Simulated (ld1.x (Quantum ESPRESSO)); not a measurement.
# Copper: generating and testing an ultrasoft potential, part 2 of 2

Aim: build the potential from the settings below, then test how well it stands in for the atom: other configurations, scattering, ghost states and the plane-wave cutoff that it needs.

ld1.x (Quantum ESPRESSO) 7.5; LDA (PW92), scalar-relativistic. Earlier steps stand in the parts before.

### 3 Configuration tests

Contents of Cu.test.in:

```
 &input
   title='Cu', zed=29., rel=1, dft='PW', iswitch=2,
   config='[Ar] 3d10 4s1 4p0'
 /
 &test
   file_pseudo='Cu.UPF', nconf=10,
   configts(1)='3s2 3p6 3d10 4s1 4p0',
   configts(2)='3s2 3p6 3d10 4s0 4p0',
   configts(3)='3s2 3p6 3d9 4s0 4p0',
   configts(4)='3s2 3p6 3d8 4s0 4p0',
   configts(5)='3s2 3p6 3d7 4s0 4p0',
   configts(6)='3s2 3p5 3d10 4s1 4p0',
   configts(7)='3s2 3p6 3d10 4s0 4p1',
   configts(8)='3s1 3p6 3d10 4s1 4p0',
   configts(9)='3s2 3p6 3d10 4s1 4p0', lsdts(9)=1,
   configts(10)='3s2 3p6 3d9 4s0 4p0', lsdts(10)=1
 /
```

On the command line:

```console
$ ld1.x < Cu.test.in > Cu.test.out
```

Cu.test.out, the pseudopotential blocks, each with the warnings that came before it:

```text
     Warning: n=3, l=1 expected 1 nodes, found 0
     ---------------------- Testing the pseudopotential ----------------------

     Cu
     scalar relativistic calculation

     atomic number is 29.00   valence charge is 19.00
     dft =PW   lsd =0 sic =0 latt =0  beta=0.20 tr2=1.0E-14
     mesh =1199 r(mesh) = 100.25372 xmin = -7.00 dx = 0.01250

     n l     nl             e AE (Ry)        e PS (Ry)    De AE-PS (Ry)
     1 0     3S   1( 2.00)       -8.38986       -8.44552        0.05566  !
     2 1     3P   1( 6.00)       -5.29423       -5.34995        0.05572  !
     3 2     3D   1(10.00)       -0.39130       -0.44685        0.05554  !
     2 0     4S   1( 1.00)       -0.35707       -0.29528       -0.06179  !
     3 1     4P   1( 0.00)       -0.05745       -0.05745        0.00000

     eps = 4.0E-15  iter = 23

     Etot =   -3304.526658 Ry,   -1652.263329 Ha,  -44960.375630 eV
     Etotps =  -394.105686 Ry,    -197.052843 Ha,   -5362.081015 eV

     Ekin =     194.852900 Ry,      97.426450 Ha,    2651.108762 eV
     Encl =    -904.437743 Ry,    -452.218872 Ha,  -12305.502381 eV
     Ehrt =     352.060852 Ry,     176.030426 Ha,    4790.031914 eV
     Ecxc =     -36.950525 Ry,     -18.475262 Ha,    -502.737504 eV
     Epseu=       0.368830 Ry,       0.184415 Ha,       5.018193 eV

     ---------------------- End of pseudopotential test ----------------------

     ---------------------- Testing the pseudopotential ----------------------

     Cu
     [...]
     n l     nl             e AE (Ry)        e PS (Ry)    De AE-PS (Ry)
     1 0     3S   1( 2.00)       -9.02830       -9.02327       -0.00503  !
     2 1     3P   1( 6.00)       -5.93485       -5.93023       -0.00462
     3 2     3D   1(10.00)       -1.02948       -1.02789       -0.00160
     2 0     4S   1( 0.00)       -0.89312       -0.76283       -0.13030  !
     3 1     4P   1( 0.00)       -0.48709       -0.14613       -0.34096  !

     eps = 7.8E-15  iter = 17

     Etot =   -3303.907250 Ry,   -1651.953625 Ha,  -44951.948146 eV
     Etotps =  -393.580219 Ry,    -196.790109 Ha,   -5354.931678 eV
     dEtot_ae =       0.619409 Ry
     dEtot_ps =       0.525467 Ry,   Delta E=       0.093942 Ry

     [...]
     ---------------------- End of pseudopotential test ----------------------

     ---------------------- Testing the pseudopotential ----------------------

     Cu
     [...]
     n l     nl             e AE (Ry)        e PS (Ry)    De AE-PS (Ry)
     1 0     3S   1( 2.00)      -10.27484      -10.28225        0.00741  !
     2 1     3P   1( 6.00)       -7.17158       -7.17797        0.00639  !
     3 2     3D   1( 9.00)       -2.20390       -2.21082        0.00692  !
     2 0     4S   1( 0.00)       -1.65698       -1.45044       -0.20655  !
     3 1     4P   1( 0.00)       -1.13058       -1.05369       -0.07689  !

     eps = 2.6E-15  iter = 21

     Etot =   -3302.313118 Ry,   -1651.156559 Ha,  -44930.258882 eV
     Etotps =  -391.984922 Ry,    -195.992461 Ha,   -5333.226563 eV
     dEtot_ae =       2.213540 Ry
     dEtot_ps =       2.120763 Ry,   Delta E=       0.092777 Ry

     [...]
     ---------------------- End of pseudopotential test ----------------------

     ---------------------- Testing the pseudopotential ----------------------

     Cu
     [...]
     n l     nl             e AE (Ry)        e PS (Ry)    De AE-PS (Ry)
     1 0     3S   1( 2.00)      -11.77179      -11.82645        0.05466  !
     2 1     3P   1( 6.00)       -8.65320       -8.69947        0.04627  !
     3 2     3D   1( 8.00)       -3.61999       -3.66628        0.04629  !
     2 0     4S   1( 0.00)       -2.54454       -2.24345       -0.30110  !
     3 1     4P   1( 0.00)       -1.91174       -1.91174        0.00000

     eps = 3.2E-15  iter = 23

     Etot =   -3299.419527 Ry,   -1649.709763 Ha,  -44890.889567 eV
     Etotps =  -389.067715 Ry,    -194.533857 Ha,   -5293.535929 eV
     dEtot_ae =       5.107131 Ry
     dEtot_ps =       5.037971 Ry,   Delta E=       0.069161 Ry

     [...]
     ---------------------- End of pseudopotential test ----------------------

     Warning: n=2, l=0 expected 1 nodes, found 0
     ---------------------- Testing the pseudopotential ----------------------

     Cu
     [...]
     n l     nl             e AE (Ry)        e PS (Ry)    De AE-PS (Ry)
     1 0     3S   1( 2.00)      -13.46679      -13.60014        0.13334  !
     2 1     3P   1( 6.00)      -10.32914      -10.43707        0.10793  !
     3 2     3D   1( 7.00)       -5.23728       -5.35545        0.11818  !
     2 0     4S   1( 0.00)       -3.53685       -3.53685        0.00000
     3 1     4P   1( 0.00)       -2.80894       -2.80894        0.00000

     eps = 9.3E-15  iter = 22

     Etot =   -3295.006787 Ry,   -1647.503393 Ha,  -44830.851177 eV
     Etotps =  -384.574567 Ry,    -192.287284 Ha,   -5232.403546 eV
     dEtot_ae =       9.519872 Ry
     dEtot_ps =       9.531118 Ry,   Delta E=      -0.011246 Ry

     [...]
     ---------------------- End of pseudopotential test ----------------------

     ---------------------- Testing the pseudopotential ----------------------

     Cu
     [...]
     n l     nl             e AE (Ry)        e PS (Ry)    De AE-PS (Ry)
     1 0     3S   1( 2.00)       -9.55449       -9.63832        0.08383  !
     2 1     3P   1( 5.00)       -6.44917       -6.53006        0.08089  !
     3 2     3D   1(10.00)       -1.47073       -1.55582        0.08509  !
     2 0     4S   1( 1.00)       -1.03094       -0.90612       -0.12482  !
     3 1     4P   1( 0.00)       -0.58355       -0.56674       -0.01681  !

     eps = 6.8E-15  iter = 20

     Etot =   -3298.685955 Ry,   -1649.342978 Ha,  -44880.908818 eV
     Etotps =  -388.195405 Ry,    -194.097702 Ha,   -5281.667549 eV
     dEtot_ae =       5.840703 Ry
     dEtot_ps =       5.910281 Ry,   Delta E=      -0.069578 Ry

     [...]
     ---------------------- End of pseudopotential test ----------------------

     BEWARE! Errors in PS-KS equations
     ---------------------- Testing the pseudopotential ----------------------

     Cu
     [...]
     n l     nl             e AE (Ry)        e PS (Ry)    De AE-PS (Ry)
     1 0     3S   1( 2.00)       -8.54424       -8.87276        0.32851  !
     2 1     3P   1( 6.00)       -5.44964       -5.77959        0.32995  !
     3 2     3D   1(10.00)       -0.54434       -0.87699        0.33265  !
     2 0     4S   1( 0.00)       -0.46407       -0.60329        0.13922  !
     3 1     4P   1( 1.00)       -0.13615       -0.00000       -0.13615  !

     eps = 7.4E-15  iter = 78

     Etot =   -3304.213952 Ry,   -1652.106976 Ha,  -44956.121042 eV
     Etotps =  -393.614859 Ry,    -196.807429 Ha,   -5355.402975 eV
     dEtot_ae =       0.312706 Ry
     dEtot_ps =       0.490827 Ry,   Delta E=      -0.178121 Ry

     [...]
     ---------------------- End of pseudopotential test ----------------------

     ---------------------- Testing the pseudopotential ----------------------

     Cu
     [...]
     n l     nl             e AE (Ry)        e PS (Ry)    De AE-PS (Ry)
     1 0     3S   1( 1.00)       -9.56811       -9.65746        0.08935  !
     2 1     3P   1( 6.00)       -6.46128       -6.54744        0.08615  !
     3 2     3D   1(10.00)       -1.48158       -1.57124        0.08966  !
     2 0     4S   1( 1.00)       -1.03022       -0.90457       -0.12565  !
     3 1     4P   1( 0.00)       -0.58288       -0.56600       -0.01688  !

     eps = 9.1E-15  iter = 18

     Etot =   -3295.579717 Ry,   -1647.789858 Ha,  -44838.646287 eV
     Etotps =  -385.086235 Ry,    -192.543118 Ha,   -5239.365143 eV
     dEtot_ae =       8.946942 Ry
     dEtot_ps =       9.019450 Ry,   Delta E=      -0.072509 Ry

     [...]
     ---------------------- End of pseudopotential test ----------------------

     ---------------------- Testing the pseudopotential ----------------------

     Cu
     [...]
     n l     nl             e AE (Ry)        e PS (Ry)    De AE-PS (Ry)
     1 0     3S   1( 1.00)       -8.38405       -8.43742        0.05337  !
     2 1     3P   1( 3.00)       -5.28906       -5.34239        0.05333  !
     3 2     3D   1( 5.00)       -0.39214       -0.44445        0.05232  !
     2 0     4S   1( 1.00)       -0.38067       -0.31745       -0.06323  !
     3 1     4P   1( 0.00)       -0.07233       -0.07233        0.00000
     1 0     3S   2( 1.00)       -8.38603       -8.44230        0.05626  !
     2 1     3P   2( 3.00)       -5.28980       -5.34623        0.05644  !
     3 2     3D   2( 5.00)       -0.38084       -0.43797        0.05714  !
     2 0     4S   2( 0.00)       -0.32150       -0.25909       -0.06241  !
     3 1     4P   2( 0.00)       -0.03463       -0.03463        0.00000

     eps = 7.9E-15  iter = 25

     Etot =   -3304.541259 Ry,   -1652.270630 Ha,  -44960.574283 eV
     Etotps =  -394.120049 Ry,    -197.060024 Ha,   -5362.276438 eV
     dEtot_ae =      -0.014601 Ry
     dEtot_ps =      -0.014363 Ry,   Delta E=      -0.000237 Ry

     [...]
     ---------------------- End of pseudopotential test ----------------------

     ---------------------- Testing the pseudopotential ----------------------

     Cu
     [...]
     n l     nl             e AE (Ry)        e PS (Ry)    De AE-PS (Ry)
     1 0     3S   1( 1.00)      -10.31395      -10.32710        0.01315  !
     2 1     3P   1( 3.00)       -7.20971       -7.22140        0.01168  !
     3 2     3D   1( 5.00)       -2.23878       -2.24988        0.01110  !
     2 0     4S   1( 0.00)       -1.66664       -1.45686       -0.20977  !
     3 1     4P   1( 0.00)       -1.13698       -1.05837       -0.07861  !
     1 0     3S   2( 1.00)      -10.23130      -10.23176        0.00047
     2 1     3P   2( 3.00)       -7.12917       -7.12921        0.00003
     3 2     3D   2( 4.00)       -2.16534       -2.16721        0.00187
     2 0     4S   2( 0.00)       -1.64639       -1.44343       -0.20296  !
     3 1     4P   2( 0.00)       -1.12356       -1.04844       -0.07512  !

     eps = 9.3E-15  iter = 21

     Etot =   -3302.331479 Ry,   -1651.165739 Ha,  -44930.508689 eV
     Etotps =  -392.005592 Ry,    -196.002796 Ha,   -5333.507788 eV
     dEtot_ae =       2.195180 Ry
     dEtot_ps =       2.100094 Ry,   Delta E=       0.095086 Ry

     [...]
     ---------------------- End of pseudopotential test ----------------------
```

1 test gave no usable energy difference (3s2 3p6 3d10 4s0 4p1).

The tests as a table, with energies relative to 3s2 3p6 3d10 4s1 4p0. Spin-polarised rows fill open shells by Hund's rule and count from the unpolarised reference. A star marks tests that logged a warning.

```tsv
valence configuration	charge	ΔE all-electron (eV)	error AE − PS (meV)
3s2 3p6 3d10 4s0 4p0	+1	8.427	+1278
3s2 3p6 3d9 4s0 4p0	+2	30.117	+1262
3s2 3p6 3d8 4s0 4p0	+3	69.486	+941
3s2 3p6 3d7 4s0 4p0 *	+4	129.524	-153
3s2 3p5 3d10 4s1 4p0	+1	79.467	-947
3s1 3p6 3d10 4s1 4p0	+1	121.729	-987
3s2 3p6 3d10 4s1 4p0 (spin-polarised)	0	-0.199	-3.2
3s2 3p6 3d9 4s0 4p0 (spin-polarised)	+2	29.867	+1294
```

### 4 Scattering by logarithmic derivatives

Taken from the files of the generation run. The phase is arctan(r·u′/u) with u = r·R, unwrapped, with energies in Ry. A pole is an energy at which the radial function vanishes at the test radius. The pseudo phase is shifted by a multiple of π to meet the all-electron one at the reference energy. Levels narrower than the energy grid can be missing from the poles. Left out: p, where the overlap operator is not positive , so their phases aren't trusted. The last column is the largest difference on the grid between −1 and +1 Ry.

| channel | radius (bohr) | reference (Ry) | poles AE | poles PS | window around the reference with phases within 0.05 rad (Ry) | largest difference near zero (rad) |
| --- | --- | --- | --- | --- | --- | --- |
| s | 1.35 | -0.36 | -7.66 | -7.67, 3.33 | not even at the reference energy | 0.213 |
| d | 1.35 | -0.39 | 1.11 | 1.05 | not even at the reference energy | 0.101 |

Phases (rad) along the scan:

```
E (Ry)    s AE    s PS    d AE    d PS
-10.00   1.071   1.096   1.340   1.339
 -9.52   0.865   0.882   1.334   1.333
 -9.04   0.117   0.029   1.327   1.327
 -8.56  -1.099  -1.167   1.320   1.319
 -8.08  -1.455  -1.472   1.313   1.312
 -7.60  -1.583  -1.582   1.304   1.303
 -7.12  -1.649  -1.639   1.295   1.294
 -6.64  -1.692  -1.675   1.284   1.283
 -6.16  -1.723  -1.701   1.272   1.270
 -5.68  -1.748  -1.721   1.258   1.256
 -5.20  -1.769  -1.737   1.242   1.240
 -4.72  -1.789  -1.751   1.222   1.220
 -4.24  -1.807  -1.764   1.199   1.195
 -3.76  -1.826  -1.776   1.169   1.164
 -3.28  -1.845  -1.787   1.129   1.123
 -2.80  -1.864  -1.798   1.074   1.065
 -2.32  -1.885  -1.809   0.990   0.977
 -1.84  -1.908  -1.820   0.850   0.826
 -1.36  -1.933  -1.831   0.571   0.519
 -0.88  -1.962  -1.843  -0.039  -0.140
 -0.40  -1.994  -1.856  -0.823  -0.894
  0.08  -2.033  -1.869  -1.246  -1.278
  0.56  -2.078  -1.884  -1.446  -1.462
  1.04  -2.133  -1.900  -1.558  -1.569
  1.52  -2.201  -1.919  -1.633  -1.640
  2.00  -2.287  -1.942  -1.688  -1.694
  2.48  -2.397  -1.978  -1.734  -1.739
  2.96  -2.541  -2.081  -1.775  -1.780
  3.44  -2.725  -4.926  -1.814  -1.819
  3.92  -2.955  -5.074  -1.853  -1.858
  4.40  -3.219  -5.120  -1.894  -1.900
  4.88  -3.483  -5.156  -1.940  -1.947
```

### 5 Plane-wave convergence, by spherical Bessel functions

This step uses the generator's waves and projectors in a separate script. Basis: spherical Bessel functions vanishing at 20 bohr, q² up to the cutoff; potential fixed at the reference.

Even at 400 Ry an occupied level stays 2088 mRy from its reference, so no cutoffs are read; the levels have long settled, so the basis size isn't the cause: the level found isn't the valence state, or the test fails for this file. The overlap operator is not positive in p (lowest eigenvalue -6.354), so the test is not defined there. The ghost test is not conclusive.

### 6 Results

The summary covers parts 1 to 2.

| quantity | value |
| --- | --- |
| cutoffs | not determined |
| bound ghosts | not determined |
| largest miss of a reference level | 841 meV (4s) |
| largest test error (AE − PS), unpolarised tests | +1278 meV, for 3s2 3p6 3d10 4s0 4p0 (1 test unsolved) |
| largest phase difference near zero energy, channels read | 0.213 rad |
| lowest eigenvalue of the overlap (Bessel basis) | -6.354 (p) |

What this shows: The overlap operator is not positive definite in p, so a plane-wave run would break down once the basis is large enough. Already in the reference configuration the 4s level is off by 841 meV. Of the tests 1 gave no usable energy difference, which is a warning in itself. Even at 400 Ry an occupied level stays 2088 mRy from its reference, so no cutoffs are read; the levels have long settled, so the basis size isn't the cause: the level found isn't the valence state, or the test fails for this file. Ghosts could not be judged. Near zero energy the largest phase difference among the channels read is 0.21 rad, in the s channel. These are tests on the free atom; a crystal test is still owed.

Timing: the run behind this took 3 s on one thread of Arm Neoverse V1. The machine was shared with other jobs.
